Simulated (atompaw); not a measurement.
# Pseudopotential generation for promethium: PAW (atompaw), PBE

Aim: build the potential from the settings below, then test how well it stands in for the atom: scattering, ghost states and the plane-wave cutoff that it needs.

Method: atompaw 4.2.0.5, PBE, scalar-relativistic.

## Step 1: Settings

The settings as typed:

```json
{
  "element": "promethium (Pm, Z = 61)",
  "type": "PAW",
  "frozen core": "[Kr] 4d10",
  "valence charge": "15",
  "reference configuration": "4f5 5s2 5p6 5d0 6s2 6p0",
  "partial waves": "5s (bound): rc 1.65 bohr; 6s (bound): rc 2.85 bohr; 5p (bound): rc 2.85 bohr; 6p (bound, empty): rc 2.85 bohr; 5d (bound, empty): rc 0.90 bohr; 5d channel at 0.5 Ry: rc 0.90 bohr; 4f (bound): rc 0.95 bohr; 4f channel at 0.6 Ry: rc 0.95 bohr",
  "local potential": "bessel scheme, radius 2.45 bohr",
  "core correction": "smooth core density matched at 2.85 bohr",
  "augmentation charge": "sinc compensation charge, radius 2.20 bohr; PAW radius 2.85 bohr; waves and projectors: custom rrkj vanderbiltortho"
}
```

## Step 2: The generation run

File Pm.input:

```
Pm 61
GGA-PBE scalarrelativistic loggrid 2001 logderivrange -5 5 251
6 6 5 4 0 0
6 1 0
5 2 0
4 3 5
0 0 0
c
c
c
c
v
v
c
c
c
v
v
c
c
v
v
3
2.85 2.20 2.45 2.85
n
n
y
0.5
n
y
0.6
n
custom rrkj vanderbiltortho sinc
bessel
1.65
2.85
2.85
2.85
0.90
0.90
0.95
0.95
PWSCFOUT
UPFDX 0.0125d0 UPFXMIN -7.d0 UPFZMESH 61.d0
END
```

Command:

```bash
$ atompaw < Pm.input > Pm.log
```

Output in the file Pm (summary file):

```text
 Completed calculations for Pm (AE)

 Exchange-correlation type: GGA, Perdew-Burke-Ernzerhof

 Radial integration grid is logarithmic 
 r0 =   1.1058793E-04 h =   6.7458638E-03   n =      2001 rmax =   8.0000000E+01

 Scalar relativistic calculation

 AEatom converged in  57 iterations
   nz     =  61.00
   delta  =       1.641289256179E-15

 All Electron Orbital energies:         
  n  l      occupancy      energy
  1  0      2.0000000E+00 -3.3092408E+03
  2  0      2.0000000E+00 -5.3803790E+02
  3  0      2.0000000E+00 -1.1732819E+02
  4  0      2.0000000E+00 -2.3328206E+01
  5  0      2.0000000E+00 -3.0776446E+00
  6  0      2.0000000E+00 -2.6037680E-01
  2  1      6.0000000E+00 -4.8045542E+02
  3  1      6.0000000E+00 -9.9250283E+01
  4  1      6.0000000E+00 -1.7397065E+01
  5  1      6.0000000E+00 -1.6664010E+00
  6  1      0.0000000E+00 -8.9681363E-02
  3  2      1.0000000E+01 -7.4484697E+01
  4  2      1.0000000E+01 -9.0226417E+00
  5  2      0.0000000E+00 -1.3255915E-01
  4  3      5.0000000E+00 -1.5829904E-01

 Total energy
   Total                    :   -20041.13176808428398

 ---
 Completed calculations for Pm (SC)

 Exchange-correlation type: GGA, Perdew-Burke-Ernzerhof

 Radial integration grid is logarithmic 
 r0 =   1.1058793E-04 h =   6.7458638E-03   n =      2001 rmax =   8.0000000E+01

 Scalar relativistic calculation

 SCatom converged in   5 iterations
   nz     =  61.00
   delta  =       6.100767765024E-15

 Valence Electron Orbital energies:         
  n  l      occupancy      energy
   5  0      2.0000000E+00 -3.0776446E+00
   6  0      2.0000000E+00 -2.6037680E-01
   5  1      6.0000000E+00 -1.6664010E+00
   6  1      0.0000000E+00 -8.9681368E-02
   5  2      0.0000000E+00 -1.3255915E-01
   4  3      5.0000000E+00 -1.5829904E-01

 Total energy
   Total                    :   -20041.13176809407014
   Valence                  :     -568.87748335716833

 PAW parameters: 
       lmax =            3
         rc =    2.8563157082897108     
        irc =         1507
   rc_shape =    2.2104109375775343     
    rc_vloc =    2.4623529646769131     
    rc_core =    2.8563157082897108     
   Vloc: truncated form - Vps(r)=A.sin(qr)/r for r<rc
   Projector type: RRKJ pseudization + Vanderbilt ortho.
   Sinc^2 compensation charge shape zeroed at   2.2104E+00

 Number of basis functions     8
 No.   n  nodes  l      Energy         Cp coeff         Occ
  1    5    4    0   -0.3077645E+01  0.5562211E-02  0.2000000E+01
  2    6    5    0   -0.2603768E+00 -0.3642657E+01  0.2000000E+01
  3    5    3    1   -0.1666401E+01 -0.1590934E+01  0.6000000E+01
  4    6    4    1   -0.8968137E-01 -0.4810220E+01  0.0000000E+00
  5    5    2    2   -0.1325591E+00 -0.2350584E+03  0.0000000E+00
  6  999    3    2    0.5000000E+00 -0.5984809E+01  0.0000000E+00
  7    4    0    3   -0.1582990E+00 -0.3224895E+01  0.5000000E+01
  8  999    1    3    0.6000000E+00 -0.6995723E+01  0.0000000E+00

 Eigenvalues of overlap operator (in the basis of projectors):
    1        5.77549221E-02
    2        1.81519511E-01
    3        4.49642996E-01
    4        1.29450849E+00
    5        1.25223292E+01
    6        2.78203416E+01
    7        7.36954555E+01
    8        4.64691596E+03

 Orbital leakage outside PAW augmentation regions
   orb  is_core?  %out_of_sphere
   1 0    T           0.00
   2 0    T           0.00
   3 0    T           0.00
   4 0    T           0.00
   5 0    F           0.99
   6 0    F          86.15
   2 1    T           0.00
   3 1    T           0.00
   4 1    T           0.00
   5 1    F           4.51
   6 1    F          96.21
   3 2    T           0.00
   4 2    T           0.00
   5 2    F          52.91
   4 3    F           2.66

 Summary of PAW energies
   Total valence energy     :   -568.87748539430959
   Smooth energy            :    115.70286994250965
   One center               :   -684.58035533681925
   Smooth kinetic           :     92.49972577524640
   Vloc energy              :     30.44192544420248
   Smooth exch-corr         :    -15.94034719835794
   One-center xc            :   -441.30532117085863
```

It took 17 s on 1 thread of Intel Xeon 6975P-C, shared host.

Partial waves on a coarse radial grid (AE all-electron, PS pseudo):

| r (bohr) | 6s AE | 6s PS |
| --- | --- | --- |
| 0.110 | -0.0047 | 0.1579 |
| 0.219 | 0.0936 | 0.3071 |
| 0.329 | -0.0527 | 0.4436 |
| 0.438 | -0.1476 | 0.5588 |
| 0.548 | -0.1220 | 0.6501 |
| 0.658 | -0.0266 | 0.7131 |
| 0.767 | 0.0804 | 0.7459 |
| 0.877 | 0.1683 | 0.7490 |
| 0.987 | 0.2237 | 0.7237 |
| 1.096 | 0.2459 | 0.6735 |
| 1.206 | 0.2398 | 0.6015 |
| 1.315 | 0.2117 | 0.5139 |
| 1.425 | 0.1674 | 0.4144 |
| 1.535 | 0.1125 | 0.3089 |
| 1.644 | 0.0524 | 0.2033 |
| 1.754 | -0.0106 | 0.1000 |
| 1.863 | -0.0727 | 0.0042 |
| 1.973 | -0.1332 | -0.0836 |
| 2.083 | -0.1902 | -0.1611 |
| 2.192 | -0.2425 | -0.2274 |
| 2.302 | -0.2906 | -0.2842 |
| 2.412 | -0.3338 | -0.3320 |
| 2.521 | -0.3718 | -0.3717 |
| 2.631 | -0.4054 | -0.4056 |
| 2.740 | -0.4343 | -0.4343 |
| 2.850 | -0.4592 | -0.4592 |

## Step 3: Scattering by logarithmic derivatives

Taken from the files of the generation run. The phase is arctan(r·u′/u) with u = r·R, unwrapped, with energies in Ry. A pole is an energy at which the radial function vanishes at the test radius. The pseudo phase is shifted by a multiple of π to meet the all-electron one at the reference energy. Levels narrower than the energy grid can be missing from the poles. The last column is the largest difference on the grid between −1 and +1 Ry.

```tsv
channel	radius (bohr)	reference (Ry)	poles AE	poles PS	window around the reference with phases within 0.05 rad (Ry)	largest difference near zero (rad)
s	2.86	-0.26	-2.98, 3.19	-2.98, 2.93	below 4.0	0.013
p	2.86	-0.09	-1.41, 4.55	-1.41, 3.60	below 1.1	0.031
d	2.86	-0.13	0.86	0.86	the whole range	0.000
f	2.86	-0.16	-0.09, 3.71	-0.09, 3.81	the whole range	0.001
```

Phases (rad) along the scan:

| E (Ry) | p AE | p PS | f AE | f PS |
| --- | --- | --- | --- | --- |
| -5.00 | 1.397 | 1.396 | 1.423 | 1.423 |
| -4.52 | 1.385 | 1.384 | 1.417 | 1.417 |
| -4.04 | 1.370 | 1.368 | 1.409 | 1.409 |
| -3.56 | 1.348 | 1.347 | 1.400 | 1.400 |
| -3.08 | 1.316 | 1.314 | 1.389 | 1.389 |
| -2.60 | 1.253 | 1.251 | 1.376 | 1.376 |
| -2.12 | 1.031 | 1.028 | 1.359 | 1.359 |
| -1.64 | -1.315 | -1.315 | 1.337 | 1.338 |
| -1.16 | -1.673 | -1.673 | 1.306 | 1.306 |
| -0.68 | -1.772 | -1.772 | 1.246 | 1.246 |
| -0.20 | -1.855 | -1.855 | 0.022 | 0.023 |
| 0.28 | -1.971 | -1.971 | -1.882 | -1.882 |
| 0.76 | -2.196 | -2.206 | -2.045 | -2.045 |
| 1.24 | -2.816 | -2.904 | -2.388 | -2.387 |
| 1.72 | -3.863 | -3.997 | -3.412 | -3.402 |
| 2.20 | -4.319 | -4.405 | -4.245 | -4.236 |
| 2.68 | -4.494 | -4.564 | -4.510 | -4.502 |
| 3.16 | -4.584 | -4.653 | -4.629 | -4.621 |
| 3.64 | -4.641 | -4.717 | -4.703 | -4.692 |
| 4.12 | -4.682 | -4.773 | -4.761 | -4.746 |
| 4.60 | -4.715 | -4.835 | -4.818 | -4.794 |

## Step 4: Cutoff and ghost test in a Bessel basis

This step uses the generator's waves and projectors in a separate script. Basis: spherical Bessel functions vanishing at 20 bohr, q² up to the cutoff; potential fixed at the reference.

All-electron valence levels (Ry): 5s -3.0776, 6s -0.2604, 5p -1.6664, 6p -0.0897, 5d -0.1326, 4f -0.1583. The lowest levels of each channel (Ry) by cutoff; the last column sums, over occupied levels, occupation times the distance from the level at 400 Ry. A positive value at high cutoff is not a bound level.

| cutoff (Ry) | s #1 | s #2 | p #1 | p #2 | d #1 | f #1 | Σ f·Δε (mRy) |
| --- | --- | --- | --- | --- | --- | --- | --- |
| 8 | -3.0672 | -0.2449 | -1.6629 | -0.0747 | -0.0329 | 0.0900 | 1313.5 |
| 25 | -3.0773 | -0.2604 | -1.6664 | -0.0896 | -0.0387 | 0.0900 | 1241.6 |
| 50 | -3.0776 | -0.2604 | -1.6664 | -0.0896 | -0.0632 | 0.0900 | 1240.8 |
| 100 | -3.0776 | -0.2604 | -1.6664 | -0.0896 | -0.1117 | 0.0068 | 824.9 |
| 180 | -3.0776 | -0.2604 | -1.6664 | -0.0896 | -0.1324 | -0.1557 | 12.0 |
| 200 | -3.0776 | -0.2604 | -1.6664 | -0.0896 | -0.1325 | -0.1565 | 8.1 |
| 400 | -3.0776 | -0.2604 | -1.6664 | -0.0896 | -0.1326 | -0.1582 | 0.0 |

The sum stays within 10 mRy from 200 Ry and within 1 mRy only somewhere over 300 Ry. The sum leaves out empty levels, which can need more. Ghost test: no level below the all-electron spectrum of its channel (s, p, d, f tested).

## Step 5: What came out

```
                                                quantity                                              value
               cutoffs for 10 and 1 mRy, occupied levels                             200 Ry and over 300 Ry
                                            bound ghosts                                         none found
largest phase difference near zero energy, channels read                                          0.031 rad
         lowest eigenvalue of the overlap (Bessel basis)                                          0.090 (s)
        share of valence orbitals outside the PAW sphere  5s 1 %, 6s 86 %, 5p 5 %, 6p 96 %, 5d 53 %, 4f 3 %
                                                UPF file                                            written
```

In words: It counts as very hard, with 200 Ry needed at the looser tolerance. The tighter tolerance needs over 300 Ry, and converged work needs a cutoff nearer that. The slowest occupied level is 4f: taken alone it needs 230 Ry to come within 1 mRy, against 18 Ry for 5s. It is free of bound ghosts as far as tested. Of the channels read, p scatters worst near zero energy, by up to 0.03 rad. All of this concerns the isolated atom, not yet a solid.
